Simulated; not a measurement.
This script makes vertical spin-state energies of BH5OSiSn, SMILES O[B]1[SiH2][SnH2]1 with the program through its Python package.

`run_spin.py`:
```python
# -*- coding: utf-8 -*-
"""Vertical spin-state energies of BH5OSiSn."""

from dataclasses import dataclass

import dft as az
from ase import Atoms


@dataclass(frozen=True)
class Settings:
    basis_set: str = "def2-SVP"
    xc: str = "CAM-B3LYP"


opts = Settings()


def main():
    atoms = Atoms(["O", "B", "Si", "Sn", "H", "H", "H", "H", "H"], positions=[
        (-1.1126, 1.2769, -1.6616),
        (-0.4771, 0.589, -0.6143),
        (0.8999, 0.5685, 0.7734),
        (-0.1712, -1.3876, 0.6415),
        (-0.6434, 1.1049, -2.5099),
        (0.6053, 1.453, 1.9252),
        (2.316, 0.5533, 0.2241),
        (0.3629, -2.6331, -0.4448),
        (-1.6914, -1.5713, 1.6496),
    ])
    system = az.Crystal.molecule_from_ase(atoms)

    calculation = (
        system.calculation()
        .basis(gaussian=opts.basis_set)
        .functional(opts.xc)
    )
    found = {}
    for unpaired in [0, 2, 4]:
        data = calculation.spin("collinear", total=unpaired).run(threads=1, backend="cpu").report
        s = unpaired / 2
        found[unpaired] = data["free_energy_ev"]
        print(f"2S+1 = {unpaired + 1}: E = {found[unpaired]:.5f} eV, <S^2> = {abs(data['mean_field']['state']['spin_squared']):.3f} (pure state {s * (s + 1):.2f})")
    lowest = min(found, key=found.get)
    for unpaired, e in found.items():
        print(f"multiplicity {unpaired + 1}: {96.485332 * (e - found[lowest]):.1f} kJ/mol above the lowest")


if __name__ == "__main__":
    main()
```

Which spin state is lowest at this geometry, and how far above lie the others?

In order: multiplicity 1 (+0.00 eV), multiplicity 3 (+0.66 eV) and multiplicity 5 (+5.49 eV), all at the one geometry.

What the script printed:

Running `python run_spin.py` prints:
```text
2S+1 = 1: E = -16504.41894 eV, <S^2> = 0.000 (pure state 0.00)
2S+1 = 3: E = -16503.75441 eV, <S^2> = 2.007 (pure state 2.00)
2S+1 = 5: E = -16498.93298 eV, <S^2> = 6.020 (pure state 6.00)
multiplicity 1: 0.0 kJ/mol above the lowest
multiplicity 3: 64.1 kJ/mol above the lowest
multiplicity 5: 529.3 kJ/mol above the lowest
```

Reading the output:
- Total energies depend on the basis set; only differences at equal settings carry meaning.
- The geometry is a force-field or estimated start, not a minimum of this method, and the basis set is short of its limit. All parts are taken at fixed geometry, without zero-point energy.
- def2 sets replace the cores of elements past krypton by effective core potentials.
- Spin-orbit coupling, which mixes and shifts the spin states of heavy atoms, is left out.
- Finished in 36 s on 1 thread of Arm Neoverse V1 (shared host), peak memory 0.41 GiB.
